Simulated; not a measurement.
# ZnGe2N3: one candidate of a structure search

Aim: relax a trial structure of ZnGe2N3 and see where it ends.

Method: DFT PBE, scalar-relativistic, plane waves, PAW.

2 further runs of the same task are left out: 1 that didn't finish, 1 set aside as unsound or not needed.

### 1 The system as given

It takes space group P4/mmm (No. 123, tetragonal). The conventional cell has a = 3.852 Å, b = 3.852 Å, c = 6.422 Å, α = 90.00°, β = 90.00°, γ = 90.00°. Zn (site symmetry 4/mmm) is surrounded by 2 Ge at 1.88 Å and 4 N at 1.93 Å. Around Ge (site symmetry 4mm) lie 1 N at 1.33 Å. Around N (site symmetry mmm) lie 2 Zn at 1.93 Å. N (site symmetry 4/mmm) is surrounded by 2 Ge at 1.33 Å.

Structure file:

```
CELL_PARAMETERS angstrom
3.85164 0.00000 0.00000
0.00000 3.85164 0.00000
0.00000 0.00000 6.42184
ATOMIC_POSITIONS crystal
Zn 0.00000 0.00000 0.00000
Ge 0.00000 0.00000 0.29327
Ge 0.00000 0.00000 0.70673
N 0.00000 0.50000 0.00000
N 0.50000 0.00000 0.00000
N 0.00000 0.00000 0.50000
```

A structure generator made this guess: random cell by space group and Wyckoff sites (P4/mmm, No. 123). Lengths come from tabulated atomic sizes and are only a guess.

### 2 Probe: one point on a coarse mesh

Input file input.yaml:

```yaml
crystal:
  lattice:
    - [3.85163673, 0.0, 0.0]
    - [0.0, 3.85163673, 0.0]
    - [0.0, 0.0, 6.42183959]
  atoms:
    - { symbol: Zn, position: [0.0, 0.0, 0.0] }
    - { symbol: Ge, position: [0.0, 0.0, 0.29326565] }
    - { symbol: Ge, position: [0.0, 0.0, 0.70673435] }
    - { symbol: "N", position: [0.0, 0.5, 0.0] }
    - { symbol: "N", position: [0.5, 0.0, 0.0] }
    - { symbol: "N", position: [0.0, 0.0, 0.5] }
basis:
  ecutwfc: 420
kpoints:
  mp_grid: { grid: [4, 4, 4] }
hamiltonian:
  xc: pbe
scf:
  occupations: { method: gaussian, width: 0.1 }
  lower_state_search: "off"
output:
  forces: true
  stress: true
  eigenvalues: true
```

On the command line:

```sh
dft run input.yaml --threads 1 --pin off --max-ram 2560MiB --backend cpu --events-out ev --progress --plain --runs-dir out
```

The program printed, cut to the lines that bear on the results:

```text
[...]
SCF converged after 7 iterations
Free energy (F): -13034.896161 eV
[...]
E sigma→0 (E₀):  -13034.885163 eV
Entropy (-TS):   -0.021996 eV (-3.666 meV/atom)
Fermi energy:    7.302132 eV
[...]
--- Forces (eV/Å), atoms counted from 1 ---
  atom   1  Zn     0.00000000    -0.00000000     0.00000000
  atom   2  Ge     0.00000000     0.00000000   -31.20533461
  atom   3  Ge     0.00000000     0.00000000    31.20533461
  atom   4  N     -0.00000000     0.00000000     0.00000000
  atom   5  N      0.00000000     0.00000000     0.00000000
  atom   6  N      0.00000000    -0.00000000     0.00000000
[...]
--- Stress (GPa, compression-positive) ---
       10.095339       0.000000       0.000000
        0.000000      10.095339       0.000000
        0.000000       0.000000     243.432911
  P = ⅓ Tr σ = 87.8745 GPa (878.745 kbar)
--- Band table (eV; the first three rows and the last of 18) ---
[...]
```

It took 2 s on 1 thread of Intel Xeon 6975P-C (Granite Rapids), shared host; peak memory 0.43 GiB.

From the probe: pressure 87.9 GPa, largest force 31.21 eV/Å, gap on this mesh none (metal). A cheap, loose relaxation comes first.

[end of part 1 of 3]
